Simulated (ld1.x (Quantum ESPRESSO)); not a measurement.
**Astatine: generating and testing an RRKJ potential**

Do these settings give a usable potential? It is generated, then checked for transferability, scattering, ghosts and hardness.

The numbers are computed with ld1.x (Quantum ESPRESSO) 7.5 (PBE, scalar-relativistic, spin-unpolarised reference atom).

### Step 1. Starting point

Typed settings, in words:

```json
{
  "element": "astatine (At, Z = 85)",
  "type": "norm-conserving RRKJ (Kleinman–Bylander form)",
  "frozen core": "[Xe] 4f14",
  "valence charge": "17",
  "reference configuration": "5d10 6s2 6p5",
  "partial waves": "6s (bound): rc 1.60 bohr; 6p (bound): rc 1.90 bohr; 5f channel at 0.05 Ry: rc 1.75 bohr; 5d (bound): rc 1.65 bohr",
  "local potential": "the d channel",
  "core correction": "a·sin(br)/r model core inside 0.85 bohr"
}
```

The outer shells as boxes (Hund's rule for the drawing; the calculation is spin-unpolarised):

```
[Xe] core
4f [↑↓][↑↓][↑↓][↑↓][↑↓][↑↓][↑↓]
5d [↑↓][↑↓][↑↓][↑↓][↑↓]
6s [↑↓]
6p [↑↓][↑↓][↑ ]
```

The nodes and maxima of the atom's own shells, from an earlier all-electron run, set the scale for the radii.

All-electron outer shells of the reference configuration (PBE, scalar-relativistic, ld1.x):

```tsv
shell	level (eV)	outermost node (bohr)	outermost maximum (bohr)
5s	-186.52	0.43	0.74
5p	-116.83	0.46	0.82
5d	-39.62	0.49	0.97
6s	-19.37	0.93	1.70
6p	-6.67	1.07	2.19
```

### Step 2. The generation run

Contents of At.in:

```
 &input
   title='At', zed=85., rel=1, dft='PBE', iswitch=3,
   config='[Xe] 4f14 5d10 5f-2 6s2 6p5',
   nld=4, rlderiv=2.05, eminld=-5.0, emaxld=5.0, deld=0.02
 /
 &inputp
   pseudotype=2, tm=.false., rho0=0.005, lloc=2,
   nlcc=.true., rcore=0.85,
   file_pseudopw='At.UPF', file_wfcaegen='ae.wfc', file_wfcncgen='nc.wfc', file_beta='beta', file_chi='chi'
 /
4
6S  1  0   2.00   0.00  1.60  1.60  0.0
6P  2  1   5.00   0.00  1.90  1.90  0.0
5F  4  3  -2.00   0.05  1.75  1.75  0.0
5D  3  2  10.00   0.00  1.65  1.65  0.0
 &test
   configts(1)='5d10 6s2 6p5'
 /
```

Run with:

```bash
$ ld1.x < At.in > At.out
```

Output in At.out (without the banner and most projector matrices):

```text
     Program LD1 v.7.5
     --------------------------- All-electron run ----------------------------

     At
     scalar relativistic calculation

     atomic number is 85.00
     dft =PBE   lsd =0 sic =0 latt =0  beta=0.20 tr2=1.0E-14
     Exchange-correlation= PBE
                           (   1   4   3   4   0   0   0)
     mesh =1285 r(mesh) = 100.21809 a.u. xmin = -7.00 dx = 0.01250
     1 Ry =  13.60569312 eV, c = 137.03599908

     n l     nl                  e(Ry)          e(Ha)          e(eV)
     1 0     1S 1( 2.00)     -7051.8143     -3525.9072    -95944.8215
     2 0     2S 1( 2.00)     -1278.3993      -639.1996    -17393.5081
     2 1     2P 1( 6.00)     -1086.8586      -543.4293    -14787.4641
     3 0     3S 1( 2.00)      -311.9139      -155.9569     -4243.8047
     3 1     3P 1( 6.00)      -257.5942      -128.7971     -3504.7476
     4 0     4S 1( 2.00)       -73.4660       -36.7330      -999.5559
     4 1     4P 1( 6.00)       -55.6838       -27.8419      -757.6169
     3 2     3D 1(10.00)      -204.8386      -102.4193     -2786.9709
     5 0     5S 1( 2.00)       -13.7093        -6.8546      -186.5245
     5 1     5P 1( 6.00)        -8.5867        -4.2934      -116.8281
     4 2     4D 1(10.00)       -35.9179       -17.9590      -488.6882
     4 3     4F 1(14.00)       -14.2949        -7.1475      -194.4923
     5 2     5D 1(10.00)        -2.9123        -1.4561       -39.6237
     6 0     6S 1( 2.00)        -1.4240        -0.7120       -19.3740
     6 1     6P 1( 5.00)        -0.4900        -0.2450        -6.6669

     final scf error:  7.9E-16 reached in  26 iterations

     Etot =  -45735.860677 Ry,  -22867.930338 Ha, -622268.085086 eV

     Ekin =   52288.473810 Ry,   26144.236905 Ha,  711420.928534 eV
     Encl = -114639.010833 Ry,  -57319.505417 Ha,-1559743.201324 eV
     Eh   =   17436.947746 Ry,    8718.473873 Ha,  237241.760040 eV
     Exc  =    -822.271400 Ry,    -411.135700 Ha,  -11187.572337 eV

     normalization and overlap integrals

     s(1S/1S) =  1.000000  <r> =   0.0153  <r2> =    0.0003  r(max) =   0.0093
     s(2S/2S) =  1.000000  <r> =   0.0643  <r2> =    0.0049  r(max) =   0.0541
     s(2P/2P) =  1.000000  <r> =   0.0588  <r2> =    0.0042  r(max) =   0.0454
     s(3S/3S) =  1.000000  <r> =   0.1659  <r2> =    0.0315  r(max) =   0.1526
     s(3P/3P) =  1.000000  <r> =   0.1685  <r2> =    0.0329  r(max) =   0.1545
     s(4S/4S) =  1.000000  <r> =   0.3632  <r2> =    0.1488  r(max) =   0.3438
     s(4P/4P) =  1.000000  <r> =   0.3884  <r2> =    0.1713  r(max) =   0.3614
     s(3D/3D) =  1.000000  <r> =   0.1528  <r2> =    0.0273  r(max) =   0.1265
     s(5S/5S) =  1.000000  <r> =   0.7885  <r2> =    0.6956  r(max) =   0.7370
     s(5P/5P) =  1.000000  <r> =   0.8950  <r2> =    0.9011  r(max) =   0.8248
     s(4D/4D) =  1.000000  <r> =   0.4064  <r2> =    0.1903  r(max) =   0.3706
     s(4F/4F) =  1.000000  <r> =   0.4177  <r2> =    0.2071  r(max) =   0.3270
     s(5D/5D) =  1.000000  <r> =   1.1226  <r2> =    1.4476  r(max) =   0.9703
     s(6S/6S) =  1.000000  <r> =   1.9533  <r2> =    4.3023  r(max) =   1.7029
     s(6P/6P) =  1.000000  <r> =   2.6349  <r2> =    7.9908  r(max) =   2.1866

     ------------------------ End of All-electron run ------------------------

     --------------------- Generating NC pseudopotential ---------------------

      Generating local pot.: lloc=2, matching radius rcloc =   1.6500

      Computing core charge for nlcc:

       r > 0.86 : true rho core
       r < 0.86 : rho core = a sin(br)/r    a=  31.08  b=   2.90

      Integrated core pseudo-charge :  13.92

      Wfc   6S  rcut= 1.620  Estimated cut-off energy=       16.40 Ry
      Using 4 Bessel functions for this wfc, rho(0) = 0.005
      This function has    0 nodes for 0 < r <    1.620

      Wfc   6P  rcut= 1.882  Estimated cut-off energy=       48.19 Ry
      This function has    0 nodes for 0 < r <    1.882

      Wfc   5F  rcut= 1.746  Estimated cut-off energy=       93.39 Ry
      This function has    0 nodes for 0 < r <    1.746

     ------------------- End of pseudopotential generation -------------------

     [... the all-electron block is printed once more ...]


     Computing logarithmic derivative in   2.04136
     Computing logarithmic derivative in   2.04136
     Computing the partial wave expansion
     R is outside the sphere for l=    0 j= 0.00
     R is outside the sphere for l=    1 j= 0.00
       no projector for channel:   2
     R is outside the sphere for l=    3 j= 0.00

     ---------------------- Testing the pseudopotential ----------------------

     At
     scalar relativistic calculation

     atomic number is 85.00   valence charge is 17.00
     dft =PBE   lsd =0 sic =0 latt =0  beta=0.20 tr2=1.0E-14
     mesh =1285 r(mesh) = 100.21809 xmin = -7.00 dx = 0.01250

     n l     nl             e AE (Ry)        e PS (Ry)    De AE-PS (Ry)
     3 2     5D   1(10.00)       -2.91229       -2.91229        0.00001
     1 0     6S   1( 2.00)       -1.42396       -1.42397        0.00001
     2 1     6P   1( 5.00)       -0.49001       -0.49001        0.00000

     eps = 7.5E-15  iter = 28

     Etot =  -45735.860677 Ry,  -22867.930338 Ha, -622268.085086 eV
     Etotps =  -223.020881 Ry,    -111.510440 Ha,   -3034.353665 eV

     Ekin =      96.851251 Ry,      48.425626 Ha,    1317.728403 eV
     Encl =    -431.034586 Ry,    -215.517293 Ha,   -5864.524296 eV
     Ehrt =     161.715555 Ry,      80.857778 Ha,    2200.252215 eV
     Ecxc =     -56.938141 Ry,     -28.469071 Ha,    -774.682880 eV
     (Ecc =     -30.574577 Ry,     -15.287289 Ha,    -415.988318 eV)
     Epseu=       6.385040 Ry,       3.192520 Ha,      86.872893 eV

     ---------------------- End of pseudopotential test ----------------------
```

It took 3.2 s on 1 thread of Intel Xeon 6975P-C, shared host. This counts the later configuration tests of the new file too.

Partial waves on a coarse radial grid (AE all-electron, PS pseudo):

| r (bohr) | 6s AE | 6s PS | 5d AE | 5d PS |
| --- | --- | --- | --- | --- |
| 0.095 | -0.1461 | 0.0167 | 0.3888 | 0.0048 |
| 0.190 | 0.0314 | 0.0324 | -0.1141 | 0.0369 |
| 0.285 | 0.2941 | 0.0474 | -0.5471 | 0.1155 |
| 0.380 | 0.1027 | 0.0632 | -0.4475 | 0.2463 |
| 0.475 | -0.2094 | 0.0833 | -0.0670 | 0.4191 |
| 0.570 | -0.4054 | 0.1117 | 0.3504 | 0.6107 |
| 0.665 | -0.4353 | 0.1522 | 0.6884 | 0.7924 |
| 0.760 | -0.3349 | 0.2072 | 0.9150 | 0.9382 |
| 0.855 | -0.1594 | 0.2768 | 1.0381 | 1.0319 |
| 0.950 | 0.0439 | 0.3584 | 1.0794 | 1.0692 |
| 1.045 | 0.2429 | 0.4475 | 1.0631 | 1.0570 |
| 1.140 | 0.4190 | 0.5380 | 1.0096 | 1.0074 |
| 1.235 | 0.5637 | 0.6240 | 0.9346 | 0.9343 |
| 1.330 | 0.6752 | 0.7002 | 0.8494 | 0.8495 |
| 1.425 | 0.7551 | 0.7624 | 0.7614 | 0.7615 |
| 1.520 | 0.8071 | 0.8080 | 0.6756 | 0.6756 |
| 1.615 | 0.8352 | 0.8352 | 0.5947 | 0.5947 |
| 1.710 | 0.8440 | 0.8440 | 0.5203 | 0.5203 |
| 1.805 | 0.8374 | 0.8374 | 0.4530 | 0.4530 |
| 1.900 | 0.8189 | 0.8189 | 0.3928 | 0.3928 |
| 1.995 | 0.7915 | 0.7915 | 0.3396 | 0.3396 |
| 2.090 | 0.7577 | 0.7577 | 0.2928 | 0.2928 |
| 2.185 | 0.7196 | 0.7196 | 0.2519 | 0.2519 |
| 2.280 | 0.6788 | 0.6788 | 0.2163 | 0.2163 |
| 2.375 | 0.6366 | 0.6366 | 0.1855 | 0.1855 |
| 2.470 | 0.5942 | 0.5942 | 0.1588 | 0.1588 |

(Continued in part 2 of 2.)
